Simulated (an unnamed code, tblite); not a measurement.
BeGeP₂: GFN1-xTB, run from Python

These are simulated results from tblite 0.8.0, not measurements. The cell was built from a prototype and was relaxed with r2SCAN in plane waves (unnamed code). It may be hypothetical. All runs are without spin polarisation.

The symmetry is P-4m2 (No. 115, tetragonal); a = 3.679 Å, c = 5.161 Å in the conventional setting, 17.47 Å³ an atom. Be has 4 P at 2.17 Å; P has 2 Be at 2.17 Å and 2 Ge at 2.33 Å; Ge has 4 P at 2.33 Å.

tblite solves periodic systems at the zone centre alone, so the script builds a cluster of 3×3×2 conventional cells (72 atoms), which folds in a coarse mesh of k points.

run.py reads:

```python
import json
from ase import Atoms
from ase.build import make_supercell
from ase.units import Bohr, GPa, Hartree
from tblite.interface import Calculator

atoms = Atoms(['Be', 'P', 'Ge', 'P'],
              cell=[[3.67926742, 0.0, 0.0], [0.0, 3.67926742, 0.0], [0.0, 0.0, 5.16136018]],
              scaled_positions=[[0.0, 0.0, 0.0], [0.0, 0.5, 0.223629572], [0.5, 0.5, 0.5], [0.5, 0.0, 0.776370428]],
              pbc=True)
cluster = make_supercell(atoms, [[3, 0, 0], [0, 3, 0], [0, 0, 2]])
calc = Calculator('GFN1-xTB', cluster.numbers, cluster.positions / Bohr, lattice=cluster.cell[:] / Bohr, periodic=cluster.pbc)
calc.set('temperature', 0.02 / Hartree)
calc.set('max-iter', 150)
res = calc.singlepoint()
levels = res.get('orbital-energies') * Hartree
nv = round(res.get('orbital-occupations').sum() / 2)
cells = len(cluster) // len(atoms)
out = {'energy_per_cell': res.get('energy') * Hartree / cells, 'homo': levels[nv - 1], 'lumo': levels[nv],
       'stress': (-res.get('virial') * Hartree / cluster.get_volume() / GPa).tolist(), 'charges': res.get('charges')[:len(atoms)].tolist(), 'electrons': 2 * nv / cells}
json.dump(out, open('results.json', 'w'))
for key, value in out.items():
    print(key, value)
```

Command: `python run.py`.

Output:

```
------------------------------------------------------------
  cycle        total energy    energy error   density error
------------------------------------------------------------
      1     -136.0336987282  -1.3618759E+02   6.9336739E-01
      2     -129.2134752040   6.8202235E+00   7.6903806E-01
      3     -138.6887177415  -9.4752425E+00   3.7958058E-01
      4     -140.8608080756  -2.1720903E+00   1.1121220E-01
      5     -141.3517486783  -4.9094060E-01   4.3607204E-02
      6     -141.4134673344  -6.1718656E-02   7.9582029E-03
      7     -141.4127826098   6.8472456E-04   6.4171839E-03
      8     -141.4103641011   2.4185088E-03   5.8993301E-03
      9     -141.4138593972  -3.4952962E-03   4.5002814E-04
     10     -141.4138641031  -4.7058941E-06   1.6613192E-04
     11     -141.4138666686  -2.5654806E-06   7.3012984E-05
     12     -141.4138667432  -7.4603150E-08   6.5036872E-05
     13     -141.4138668080  -6.4795927E-08   3.7936342E-05
     14     -141.4138668760  -6.8031682E-08   1.5007404E-05
------------------------------------------------------------

energy_per_cell -213.78151782013103
homo -8.529849008563131
lumo -6.707733027953538
stress [[2.0724622438128693, -5.234417111985486e-06, -3.844261405496045e-06], [-5.234417111910887e-06, 2.0724620296546696, -3.7737242922159256e-06], [-3.844261405116407e-06, -3.773724292072647e-06, 0.19200990234225485]]
charges [0.22741779870349021, -0.11328989889075655, -0.000907276273060531, -0.11328870686740686]
electrons 16.0
```

The cycle table is in hartree for the whole cluster, and the lines after it are in eV (the energy for one cell). The printed stress is in GPa and positive in compression, and the pressure is its mean diagonal.

GFN1-xTB gives a gap of 1.82 eV. On the same cell, plane-wave PBE (unnamed code, 8×8×6 k points and the special points) gives a gap of 0.37 eV and r2SCAN a gap of 0.58 eV; on shared hosts these took about 13 and 25 core-seconds on the 4-atom cell. Semilocal gaps usually lie below measured ones. xTB was fitted to molecules, so gaps, charges and pressures of solids can be far off, and the gap also depends on the size of the cluster.

The same script was run on cells scaled at fixed shape and fractional coordinates:

```json
{"volume (Å³/atom)": "15.37", "energy (meV/atom)": "124.8", "pressure (GPa, positive in compression)": "19.71", "gap (eV)": "2.30"}
{"volume (Å³/atom)": "16.42", "energy (meV/atom)": "32.8", "pressure (GPa, positive in compression)": "9.03", "gap (eV)": "2.09"}
{"volume (Å³/atom)": "17.47", "energy (meV/atom)": "0.0", "pressure (GPa, positive in compression)": "1.45", "gap (eV)": "1.82"}
{"volume (Å³/atom)": "18.52", "energy (meV/atom)": "9.4", "pressure (GPa, positive in compression)": "-4.02", "gap (eV)": "1.55"}
{"volume (Å³/atom)": "19.56", "energy (meV/atom)": "49.4", "pressure (GPa, positive in compression)": "-8.00", "gap (eV)": "1.28"}
```

A Birch-Murnaghan fit puts the minimum at 17.71 Å³/atom, 1.4 % above the given cell, with a bulk modulus of 100 GPa at fixed shape.

xTB was fitted mostly to molecules, and a small cluster samples few k points, so gaps, pressures and kinks along a curve can be far from a solid's.

The runs are scalar-relativistic, without spin-orbit coupling.
